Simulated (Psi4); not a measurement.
# SiPH5O2 (SMILES O[SiH2]OP) at B3LYP/6-31G(d) (spherical functions)

Aim: the vertical singlet–triplet gap of SiPH5O2 at B3LYP/6-31G* (spherical functions), from 2 runs. Input form: a QCSchema input.

The calculation is run with Psi4 1.11.

### Step 1. Starting point

SiPH5O2 has 9 atoms, charge 0, and is taken as a singlet. SMILES: `O[SiH2]OP`. The shape is that of a PBE0-D4/def2-TZVP optimisation. This is one conformer, not always the lowest.

Bond lengths: O1–Si2 1.637 Å, Si2–O3 1.648 Å, O3–P4 1.646 Å, O1–H5 0.958 Å, Si2–H6 1.486 Å, Si2–H7 1.473 Å, P4–H8 1.424 Å, P4–H9 1.424 Å. Some angles: O1–Si2–O3 112.6°, Si2–O3–P4 125.8°, O1–Si2–H6 109.8°, O1–Si2–H7 106.9°, O3–Si2–H6 108.4°, O3–Si2–H7 105.8°, Si2–O1–H5 118.2°, O3–P4–H8 98.7°, O3–P4–H9 98.7°, H6–Si2–H7 113.3°.

### Step 2. A single-point energy at B3LYP/6-31G(d) (spherical functions)

input.json reads:

```json
{
  "schema_name": "qcschema_input",
  "schema_version": 1,
  "molecule": {
    "schema_name": "qcschema_molecule",
    "schema_version": 2,
    "symbols": ["O", "Si", "O", "P", "H", "H", "H", "H", "H"],
    "geometry": [-0.58184667, 2.1624136, -3.10463105, 1.54522905, 1.06202608, -1.14592992, 0.57145318, -1.4703959, 0.38134673, -1.78049995, -1.57773234, 2.4143141, -1.88726948, 3.22557352, -2.43888054, 2.2121134, 3.03357735, 0.73944983, 3.71236697, 0.23338118, -2.6854898, -0.57806722, -3.00636529, 4.35128337, -3.04623851, -3.74978355, 1.45622295],
    "molecular_charge": 0,
    "molecular_multiplicity": 1,
    "fix_symmetry": "c1",
    "fix_com": true,
    "fix_orientation": true
  },
  "driver": "energy",
  "model": {
    "method": "b3lyp",
    "basis": "6-31G*"
  },
  "keywords": {
    "reference": "rks",
    "puream": true,
    "e_convergence": 1e-09,
    "d_convergence": 1e-08,
    "scf_type": "pk",
    "dft_radial_points": 99,
    "dft_spherical_points": 590,
    "scf_properties": ["DIPOLE", "LOWDIN_CHARGES", "WIBERG_LOWDIN_INDICES"]
  }
}
```

The run is started by

```
psi4 --qcschema input.json -n 1 --memory 2200MB
```

stdout, shortened:

```text
[...]
  Running in c1 symmetry.
[...]
  Nuclear repulsion =  233.152845786720434
[...]
  Multiplicity = 1
[...]
  Nalpha       = 25
  Nbeta        = 25
[...]
    Number of basis functions: 74
[...]
   @RKS iter   1:  -784.06833477762052   -1.97863e-01   1.16672e-02 DIIS/ADIIS
[...]
   @RKS iter  11:  -784.35966294279592   -7.16227e-12   7.50780e-09 DIIS
[...]
    Orbital Energies [Eh]
    ---------------------
    Doubly Occupied:
       1A    -77.106057     2A    -66.161697     3A    -19.151646
       4A    -19.149088     5A     -6.586963     6A     -5.315327
       7A     -4.750639     8A     -4.747261     9A     -4.743143
      10A     -3.675032    11A     -3.673734    12A     -3.672288
      13A     -1.022893    14A     -1.004055    15A     -0.651664
      16A     -0.564358    17A     -0.488422    18A     -0.447986
      19A     -0.430204    20A     -0.407968    21A     -0.372429
      22A     -0.347211    23A     -0.324766    24A     -0.309816
      25A     -0.255205
[...]
  @RKS Final Energy:  -784.35966294279592
   => Energetics <=
    Nuclear Repulsion Energy =            233.1528457867204338
    One-Electron Energy =               -1547.8040369347243086
    Two-Electron Energy =                 581.4291257905811108
    DFT Exchange-Correlation Energy =     -51.1375975853732498
    Empirical Dispersion Energy =           0.0000000000000000
    VV10 Nonlocal Energy =                  0.0000000000000000
    Total Energy =                       -784.3596629427959215
[...]
 Multipole Moments:
 ------------------------------------------------------------------------------------
     Multipole            Electronic (a.u.)      Nuclear  (a.u.)        Total (a.u.)
 ------------------------------------------------------------------------------------
 L = 1.  Multiply by 2.5417464519 to convert [e a0] to [Debye]
 Dipole X            :          4.3960351           -4.7445353           -0.3485002
 Dipole Y            :          3.7838369           -3.5250952            0.2587418
 Dipole Z            :          0.6229289           -0.1919961            0.4309327
 Magnitude           :                                                    0.6116394
[...]
```

The result, in JSON:

```text
{
 "driver": "energy",
 "model": {
  "method": "b3lyp",
  "basis": "6-31G*"
 },
 "success": true,
 "return_result": -784.3596629427959,
 "properties": {
  "calcinfo_nbasis": 74,
  "calcinfo_nmo": 74,
  "calcinfo_nalpha": 25,
  "calcinfo_nbeta": 25,
  "calcinfo_natom": 9,
  "nuclear_repulsion_energy": 233.15284578672043,
  "return_energy": -784.3596629427959,
  "scf_one_electron_energy": -1547.8040369347243,
  "scf_two_electron_energy": 581.4291257905811,
  "scf_xc_energy": -51.13759758537325,
  "scf_dipole_moment": [-0.3485002054982447, 0.2587417631361655, 0.4309327467721966],
  "scf_total_energy": -784.3596629427959,
  "scf_iterations": 11
 }
}
```

Wall time 10 s (1 thread of Intel Xeon 6975P-C (Granite Rapids), shared host); peak memory 1.2 GiB.

### Step 3. The triplet, same level

job.json reads:

```json
{
 "schema_name": "qcschema_input",
 "schema_version": 1,
 "molecule": {
  "schema_name": "qcschema_molecule",
  "schema_version": 2,
  "symbols": ["O", "Si", "O", "P", "H", "H", "H", "H", "H"],
  "geometry": [-0.58184667, 2.1624136, -3.10463105, 1.54522905, 1.06202608, -1.14592992, 0.57145318, -1.4703959, 0.38134673, -1.78049995, -1.57773234, 2.4143141, -1.88726948, 3.22557352, -2.43888054, 2.2121134, 3.03357735, 0.73944983, 3.71236697, 0.23338118, -2.6854898, -0.57806722, -3.00636529, 4.35128337, -3.04623851, -3.74978355, 1.45622295],
  "molecular_charge": 0,
  "molecular_multiplicity": 3,
  "fix_symmetry": "c1",
  "fix_com": true,
  "fix_orientation": true
 },
 "driver": "energy",
 "model": {
  "method": "b3lyp",
  "basis": "6-31G*"
 },
 "keywords": {
  "reference": "uks",
  "puream": true,
  "e_convergence": 1e-09,
  "d_convergence": 1e-08,
  "scf_type": "pk",
  "dft_radial_points": 99,
  "dft_spherical_points": 590,
  "maxiter": 100,
  "scf_properties": ["QUADRUPOLE", "DIPOLE", "MAYER_INDICES"]
 }
}
```

The run is started by

```
psi4 --qcschema job.json -n 1 --memory 2200MB
```

stdout, shortened:

```text
[...]
  Running in c1 symmetry.
[...]
  Nuclear repulsion =  233.152845786720434
[...]
  Multiplicity = 3
[...]
  Nalpha       = 26
  Nbeta        = 24
[...]
    Number of basis functions: 74
[...]
   @UKS iter   1:  -783.84726858925990    2.32033e-02   1.22539e-02 DIIS/ADIIS
[...]
   @UKS iter  16:  -784.18643352847721   -5.34328e-12   5.98525e-09 DIIS
[...]
   @S^2 Observed:                2.003002206E+00
[...]
  @UKS Final Energy:  -784.18643352847721
   => Energetics <=
    Nuclear Repulsion Energy =            233.1528457867204338
    One-Electron Energy =               -1547.1332255730903853
    Two-Electron Energy =                 580.9039220463217816
    DFT Exchange-Correlation Energy =     -51.1099757884290682
    Empirical Dispersion Energy =           0.0000000000000000
    VV10 Nonlocal Energy =                  0.0000000000000000
    Total Energy =                       -784.1864335284772096
[...]
 Multipole Moments:
 ------------------------------------------------------------------------------------
     Multipole            Electronic (a.u.)      Nuclear  (a.u.)        Total (a.u.)
 ------------------------------------------------------------------------------------
 L = 1.  Multiply by 2.5417464519 to convert [e a0] to [Debye]
 Dipole X            :          4.4769290           -4.7445353           -0.2676063
 Dipole Y            :          3.8718298           -3.5250952            0.3467346
 Dipole Z            :          0.5683929           -0.1919961            0.3763968
 Magnitude           :                                                    0.5775055
 L = 2.  Multiply by 1.3450342976 to convert [e a0^2] to [Debye ang]
 Quadrupole XX       :       -147.0034787          118.1524259          -28.8510529
 Quadrupole XY       :        -64.3228244           62.9747740           -1.3480504
[...]
```

The result, in JSON:

```text
{
 "driver": "energy",
 "model": {
  "method": "b3lyp",
  "basis": "6-31G*"
 },
 "success": true,
 "return_result": -784.1864335284772,
 "properties": {
  "calcinfo_nbasis": 74,
  "calcinfo_nmo": 74,
  "calcinfo_nalpha": 26,
  "calcinfo_nbeta": 24,
  "calcinfo_natom": 9,
  "nuclear_repulsion_energy": 233.15284578672043,
  "return_energy": -784.1864335284772,
  "scf_one_electron_energy": -1547.1332255730904,
  "scf_two_electron_energy": 580.9039220463218,
  "scf_xc_energy": -51.10997578842907,
  "scf_dipole_moment": [-0.2676063103829893, 0.3467345965504407, 0.3763967773177552],
  "scf_total_energy": -784.1864335284772,
  "scf_iterations": 16
 }
}
```

It took 20 s on 1 thread of Intel Xeon 6975P-C (Granite Rapids), shared host; peak memory 1.2 GiB.

### Step 4. Outcome

At B3LYP/6-31G* (spherical functions):

```
                                        quantity          value
                           singlet: total energy  -784.35966 Eh
                          singlet: dipole moment         1.55 D
                            singlet: HOMO energy       -6.94 eV
                            singlet: LUMO energy       -0.15 eV
                          singlet: HOMO–LUMO gap        6.79 eV
                           triplet: total energy  -784.18643 Eh
                          triplet: dipole moment         1.47 D
     triplet: HOMO energy (highest over α and β)       -2.49 eV
                                   triplet: ⟨S²⟩          2.003
vertical energy of the triplet above the singlet       4.714 eV
```

**Reading.** At this shape the triplet lies 4.71 eV (109 kcal/mol) above the singlet.
